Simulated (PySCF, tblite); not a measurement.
# CH12Ge2OSi3: geometry, infrared bands and NMR shifts

Aim: predict the infrared bands and NMR shifts of CH12Ge2OSi3 (`[GeH3][CH2][Ge@H]1[SiH2]O[SiH2][SiH2]1`).

The runs use tblite 0.8.0 and PySCF 2.14.0, with density-fitted response routines of our own; the level of theory stands in each step. All values are computed, except where a source is named. Atoms count from 0, in the outputs and in this text.

## (1) The starting structure

19 atoms, charge 0, multiplicity 1; geometry from: force field or distance geometry start.

Bonds of the start (Å): Ge0–C1 1.94, C1–Ge2 1.96, Ge2–Si3 2.32, Si3–O4 1.73, O4–Si5 1.72, Si5–Si6 2.22, Si6–Ge2 2.27, Ge0–H7 1.55, Ge0–H8 1.55, Ge0–H9 1.56, C1–H10 1.10, C1–H11 1.12, Ge2–H12 1.54, Si3–H13 1.48, Si3–H14 1.46, Si5–H15 1.48, Si5–H16 1.47, Si6–H17 1.48, Si6–H18 1.48.

## (2) Relaxing the molecule with GFN2-xTB

Job settings and geometry (Å):

```
{"job": {"kind": "relax", "xc": "GFN2-xTB", "basis": "xTB"}, "charge": 0, "multiplicity": 1}
Ge    -2.320200     0.856600     0.191000
C     -1.961800    -1.004800    -0.222800
Ge    -0.029400    -1.314100    -0.377700
Si     0.978500     0.267700    -1.741300
O      1.434300     1.610600    -0.749500
Si     2.262300     0.981000     0.619700
Si     1.087700    -0.690100     1.501200
H     -1.821100     1.760500    -0.964100
H     -1.614600     1.271300     1.506100
H     -3.862200     1.048500     0.360000
H     -2.456000    -1.282000    -1.169000
H     -2.360100    -1.650500     0.603200
H      0.282700    -2.759200    -0.808800
H      2.181700    -0.328500    -2.353500
H      0.038700     0.701700    -2.777100
H      2.444900     2.043000     1.636800
H      3.585100     0.478700     0.208900
H      1.963900    -1.773900     1.988600
H      0.155800    -0.207300     2.540800
```

Started as:

```console
> OMP_NUM_THREADS=1 python probes_run.py task.json out
```

One launch serves the whole session: the jobs run in the order shown.

Standard output:

```text
step      E/eV     max force
  0    -582.67148    2.782
  1    -582.90371    1.928
  2    -583.06281    0.812
  3    -583.13530    1.026
  4    -583.27856    0.893
  5    -583.34745    0.591
  6    -583.40127    0.454
  7    -583.43730    0.473
  8    -583.47747    0.530
  9    -583.50950    0.476
 10    -583.53928    0.447
 11    -583.56615    0.368
 12    -583.58736    0.294
 13    -583.60075    0.222
 14    -583.60896    0.160
 15    -583.61418    0.148
 16    -583.61843    0.161
 17    -583.62305    0.159
 18    -583.62797    0.169
 19    -583.63309    0.176
 20    -583.63834    0.207
 21    -583.64421    0.260
 22    -583.65070    0.284
 23    -583.65639    0.243
 24    -583.66076    0.163
 25    -583.66428    0.139
 26    -583.66783    0.208
 27    -583.67297    0.295
 28    -583.67961    0.309
 29    -583.68614    0.213
 30    -583.69167    0.188
 31    -583.69701    0.228
 32    -583.70170    0.277
 33    -583.70515    0.225
 34    -583.70751    0.118
 35    -583.70885    0.140
 36    -583.71029    0.135
 37    -583.71178    0.084
 38    -583.71311    0.102
 39    -583.71418    0.089
 40    -583.71538    0.095
 41    -583.71620    0.075
 42    -583.71664    0.053
 43    -583.71693    0.052
 44    -583.71731    0.052
 45    -583.71780    0.079
 46    -583.71831    0.068
 47    -583.71869    0.041
 48    -583.71894    0.033
 49    -583.71914    0.031
 50    -583.71928    0.032
 51    -583.71939    0.025
 52    -583.71950    0.026
 53    -583.71965    0.030
 54    -583.71982    0.032
 55    -583.71994    0.021
 56    -583.71999    0.014
 57    -583.72002    0.013
 58    -583.72005    0.015
 59    -583.72011    0.022
 60    -583.72018    0.028
 61    -583.72024    0.023
 62    -583.72028    0.011
 63    -583.72030    0.010
 64    -583.72032    0.011
 65    -583.72034    0.013
 66    -583.72037    0.012
 67    -583.72040    0.012
 68    -583.72042    0.009
```

The steps of the relaxation: (not every step is listed)

```
step  energy from step 0 (eV)  largest force (eV/Å)
   0                   0.0000                2.7818
   1                  -0.2322                1.9276
   2                  -0.3913                0.8124
   3                  -0.4638                1.0261
   4                  -0.6071                0.8933
   5                  -0.6760                0.5906
   6                  -0.7298                0.4536
   7                  -0.7658                0.4728
   8                  -0.8060                0.5304
  13                  -0.9293                0.2216
  18                  -0.9565                0.1687
  23                  -0.9849                0.2428
  28                  -1.0081                0.3090
  33                  -1.0337                0.2251
  38                  -1.0416                0.1023
  43                  -1.0455                0.0517
  48                  -1.0475                0.0327
  53                  -1.0482                0.0301
  58                  -1.0486                0.0146
  63                  -1.0488                0.0102
  64                  -1.0488                0.0107
  65                  -1.0489                0.0129
  66                  -1.0489                0.0117
  67                  -1.0489                0.0122
  68                  -1.0489                0.0094
```

Distances of close pairs at the start and the end, largest changes first:

```
   bond  before (Å)  after (Å)  change (Å)
Ge2–Si6       2.273      2.376      +0.103
Si5–Si6       2.225      2.327      +0.102
 Si3–O4       1.731      1.632      -0.099
 O4–Si5       1.720      1.637      -0.082
 Ge0–H9       1.563      1.503      -0.060
 Ge0–H7       1.549      1.495      -0.054
 Ge0–H8       1.549      1.497      -0.052
 C1–Ge2       1.963      1.999      +0.036
```

The end geometry stands in the next job.

## (3) Harmonic vibrations with GFN2-xTB

Job settings and geometry (Å):

```
{"job": {"kind": "ir", "xc": "GFN2-xTB", "basis": "xTB"}, "charge": 0, "multiplicity": 1}
Ge    -2.435741     0.854977     0.209350
C     -1.995199    -0.999023    -0.234239
Ge    -0.024395    -1.299510    -0.377025
Si     1.042560     0.148999    -1.891897
O      2.041912     0.942103    -0.874666
Si     2.420221     0.995699     0.717416
Si     1.171420    -0.756870     1.603178
H     -1.985639     1.811146    -0.847904
H     -1.811903     1.290004     1.498997
H     -3.918958     1.044253     0.359698
H     -2.476435    -1.263863    -1.176735
H     -2.408532    -1.658606     0.529535
H      0.059991    -2.774311    -0.807013
H      1.923811    -0.475305    -2.875734
H      0.220939     1.191562    -2.504682
H      2.035459     2.350538     1.125110
H      3.878819     0.864324     0.715351
H      1.963940    -1.887260     2.109274
H      0.287929    -0.369607     2.714525
```

Standard output:

```text
mode    cm-1     km/mol
  1      14.8      0.00
  2      36.9      0.08
  3      73.7      1.47
  4      82.0      0.34
  5     104.7      1.93
  6     128.4      0.56
  7     135.5      2.17
  8     177.1      0.22
  9     273.4     16.01
 10     325.5     16.28
 11     333.5     13.69
 12     361.0     19.39
 13     395.8     32.92
 14     415.1      9.81
 15     429.8     19.28
 16     440.7      6.90
 17     451.8     15.45
 18     477.2    120.19
 19     509.7     22.85
 20     541.1     13.01
 21     581.2     74.80
 22     589.4     98.95
 23     597.3     27.69
 24     614.7     30.73
 25     627.8    323.22
 26     667.3     86.01
 27     691.5    374.53
 28     696.3     96.64
 29     755.1    718.41
 30     772.1    196.38
 31     783.9     41.88
 32     793.1    362.48
 33     809.9    138.46
 34     862.1    133.67
 35     867.7    138.23
 36     977.3     12.53
 37     995.6    369.21
 38    1066.7     31.46
 39    1421.5      0.79
 40    1729.4    601.65
 41    1950.7    220.64
 42    2033.8    571.74
 43    2062.0    348.64
 44    2163.1    227.98
 45    2173.2    163.38
 46    2202.7    446.39
 47    2222.1    226.62
 48    2243.9    496.74
 49    2256.2    324.25
 50    2940.3     35.46
 51    2951.2     18.76
```

The strongest bands and the atoms that carry them (share of the mass-weighted mode):

```
cm⁻¹  km/mol                                   atoms
 692   374.5                       C1 19 %, H10 12 %
 755   718.4  H15 21 %, H16 20 %, H14 12 %, H13 12 %
 793   362.5               H8 25 %, H7 22 %, H9 22 %
 996   369.2                                 O4 74 %
1729   601.6                                H12 99 %
2034   571.7               H8 49 %, H9 38 %, H7 11 %
2203   446.4                                H15 77 %
2244   496.7                                H14 88 %
```

## (4) Nuclear shieldings: PBE0/pcSseg-1

The job, as its differences from that of step 3:

```diff
@@ -1,2 +1,2 @@
-{"job": {"kind": "ir", "xc": "GFN2-xTB", "basis": "xTB"}, "charge": 0, "multiplicity": 1}
+{"job": {"kind": "nmr", "xc": "PBE0", "basis": "pcSseg-1"}, "charge": 0, "multiplicity": 1}
 Ge    -2.435741     0.854977     0.209350
```

With the program's defaults for keys left out, this is: GIAO PBE0/pcSseg-1 NMR shielding, non-relativistic, gas phase.

Standard output:

```text
coarse grid: 74096 points
cycle   1  E = -5141.4033617017  dE = -7.990e-01  |g| = 1.425e+00  |ddm| = 4.293e+00
cycle   2  E = -5141.0339834382  dE =  3.694e-01  |g| = 1.907e+00  |ddm| = 2.414e+00
cycle   3  E = -5141.5716715037  dE = -5.377e-01  |g| = 3.975e-01  |ddm| = 2.011e+00
cycle   4  E = -5141.5986224970  dE = -2.695e-02  |g| = 9.430e-02  |ddm| = 3.510e-01
cycle   5  E = -5141.5995084074  dE = -8.859e-04  |g| = 2.318e-02  |ddm| = 7.898e-02
cycle   6  E = -5141.5996285240  dE = -1.201e-04  |g| = 8.472e-03  |ddm| = 2.959e-02
cycle   7  E = -5141.5996461537  dE = -1.763e-05  |g| = 1.602e-03  |ddm| = 8.800e-03
cycle   8  E = -5141.5996467564  dE = -6.027e-07  |g| = 3.416e-04  |ddm| = 2.670e-03
final grid: 148736 points
cycle   9  E = -5141.5995789642  dE = -1.451e-07  |g| = 4.771e-04  |ddm| = 3.295e-03
cycle  10  E = -5141.5995789312  dE =  3.295e-08  |g| = 6.218e-04  |ddm| = 1.497e-03
cycle  11  E = -5141.5995790343  dE = -1.031e-07  |g| = 6.440e-05  |ddm| = 7.852e-04
cycle  12  E = -5141.5995790352  dE = -8.513e-10  |g| = 1.232e-05  |ddm| = 8.276e-05
converged SCF energy = -5141.5995790352

GIAO shielding tensors (ppm)
atom      isotropic    diamagn.    paramagn.     s11        s22        s33       span
  0 Ge    1569.972    2757.085   -1187.113   1496.994   1515.553   1697.369    200.376
  1 C      199.354     255.690     -56.336    192.246    198.906    206.910     14.664
  2 Ge    1585.829    2762.666   -1176.837   1494.811   1589.092   1673.584    178.773
  3 Si     366.998     879.873    -512.875    300.531    351.063    449.399    148.868
  4 O      313.608     402.068     -88.460    166.122    372.475    402.227    236.104
  5 Si     368.344     879.101    -510.757    293.098    353.809    458.125    165.027
  6 Si     472.592     882.703    -410.111    450.290    476.221    491.264     40.974
  7 H       28.107      30.756      -2.649     20.517     24.708     39.097     18.581
  8 H       28.275      30.978      -2.703     20.482     25.781     38.563     18.081
  9 H       27.932      29.112      -1.180     20.631     21.883     41.282     20.650
 10 H       31.500      31.512      -0.013     24.719     28.701     41.080     16.360
 11 H       31.336      31.668      -0.332     24.704     28.824     40.480     15.775
 12 H       27.080      31.277      -4.197     19.598     21.937     39.705     20.107
 13 H       26.230      28.667      -2.437     21.663     24.337     32.689     11.025
 14 H       26.039      29.565      -3.526     22.524     24.737     30.856      8.332
 15 H       26.183      29.045      -2.862     22.861     23.842     31.846      8.985
 16 H       26.181      27.878      -1.697     21.887     24.157     32.499     10.612
 17 H       28.283      29.588      -1.305     23.976     24.827     36.046     12.070
 18 H       28.281      30.168      -1.887     23.544     27.105     34.192     10.648
```

Run time: 2.2 min. Hardware: 1 thread of Arm Neoverse N1, shared host; peak memory 1.3 GiB.

The references, computed at this level on geometries of the same kind, shield at (ppm): 1H TMS 31.72, 13C TMS 186.9, 29Si TMS 349.2, 17O H2O 336.1, 73Ge GeMe4 1331. Their shielding less the atom's gives the shift. The references are single molecules in the gas phase, so shifts against H2O, NH3, PH3, H3PO4 or CFCl3 are not on the usual liquid scales and can be off by tens of ppm. Atoms listed in one row are averaged.

```
     atoms                                                      environment  σ (ppm)  δ (ppm)
        C1                                           sp3 CH2 bonded to 2 Ge    199.4    -12.4
       H14      hydrogen on a silicon bonded to Ge, O, in a 5-membered ring    26.04     5.68
       H16      hydrogen on a silicon bonded to O, Si, in a 5-membered ring    26.18     5.54
       H15      hydrogen on a silicon bonded to O, Si, in a 5-membered ring    26.18     5.53
       H13      hydrogen on a silicon bonded to Ge, O, in a 5-membered ring    26.23     5.49
       H12  hydrogen on a germanium bonded to C, 2 Si, in a 5-membered ring    27.08     4.64
H7, H8, H9                              hydrogen on a germanium bonded to C    28.10     3.61
       H18     hydrogen on a silicon bonded to Ge, Si, in a 5-membered ring    28.28     3.44
       H17     hydrogen on a silicon bonded to Ge, Si, in a 5-membered ring    28.28     3.43
       H11                            hydrogen on an sp3 CH2 bonded to 2 Ge    31.34     0.38
       H10                            hydrogen on an sp3 CH2 bonded to 2 Ge    31.50     0.22
       Ge0                                       germanium bonded to C, 3 H     1570     -239
       Ge2             germanium bonded to C, 2 Si, H, in a 5-membered ring     1586     -255
       Si3               silicon bonded to Ge, O, 2 H, in a 5-membered ring    367.0    -17.8
       Si5               silicon bonded to O, Si, 2 H, in a 5-membered ring    368.3    -19.2
       Si6              silicon bonded to Ge, Si, 2 H, in a 5-membered ring    472.6   -123.4
        O4                      oxygen bonded to 2 Si, in a 5-membered ring    313.6     22.5
```

The run also stored atomic charges by several schemes (e):

```
atoms  Mulliken    IAO  Hirshfeld  ESP fit
  Ge0      0.23   0.47       0.29     0.31
   C1     -0.71  -0.72      -0.23    -0.42
  Ge2     -0.36   0.19       0.17     0.15
  Si3      0.86   0.75       0.31     0.41
   O4     -0.74  -0.89      -0.31    -0.41
  Si5      0.64   0.74       0.31     0.41
  Si6      0.13   0.11       0.14     0.06
```

Mayer bond orders: Ge0–C1 0.93, C1–Ge2 0.94, Ge2–Si3 0.83, Si3–O4 0.91, O4–Si5 0.91, Si5–Si6 0.87, Si6–Ge2 0.87.

Ring of atoms Ge2, Si3, O4, Si5, Si6: NICS(0) -3.9, NICS(1) -2.7, NICS(1)zz -1.5 ppm (means of both faces).

## (5) Outcome

```
                                                              quantity                                                           value
                             strongest single infrared mode (GFN2-xTB)                                            755 cm⁻¹, 718 km/mol
                                          zero-point energy (GFN2-xTB)                                                   68.3 kcal/mol
                                13C shifts against TMS (PBE0/pcSseg-1)                                                       -12.4 ppm
1H shifts against TMS (PBE0/pcSseg-1, means over atoms taken as alike)  5.68, 5.54, 5.53, 5.49, 4.64, 3.61, 3.44, 3.43, 0.38, 0.22 ppm
                             73Ge shifts against GeMe4 (PBE0/pcSseg-1)                                                  -239, -255 ppm
                               29Si shifts against TMS (PBE0/pcSseg-1)                                        -17.8, -19.2, -123.4 ppm
                                17O shifts against H2O (PBE0/pcSseg-1)                                                        22.5 ppm
```

In words: Relaxing lowered the energy by 1.049 eV in 68 steps; the close pair that moved most is Ge2–Si6, from 2.273 to 2.376 Å. No mode is imaginary among the 51: a minimum at this level. The strongest single mode, at 755 cm⁻¹, is spread over many atoms; the largest shares are those of H15, H16. GFN2-xTB is a fitted tight-binding method: band positions and strengths are rough. Its intensities can rank the bands wrongly. At PBE0/pcSseg-1: The largest span, 236 ppm, is at O4, where the paramagnetic term is -88 ppm. Spin-orbit coupling is left out, which matters for shieldings and couplings at and beside the heavy atoms.
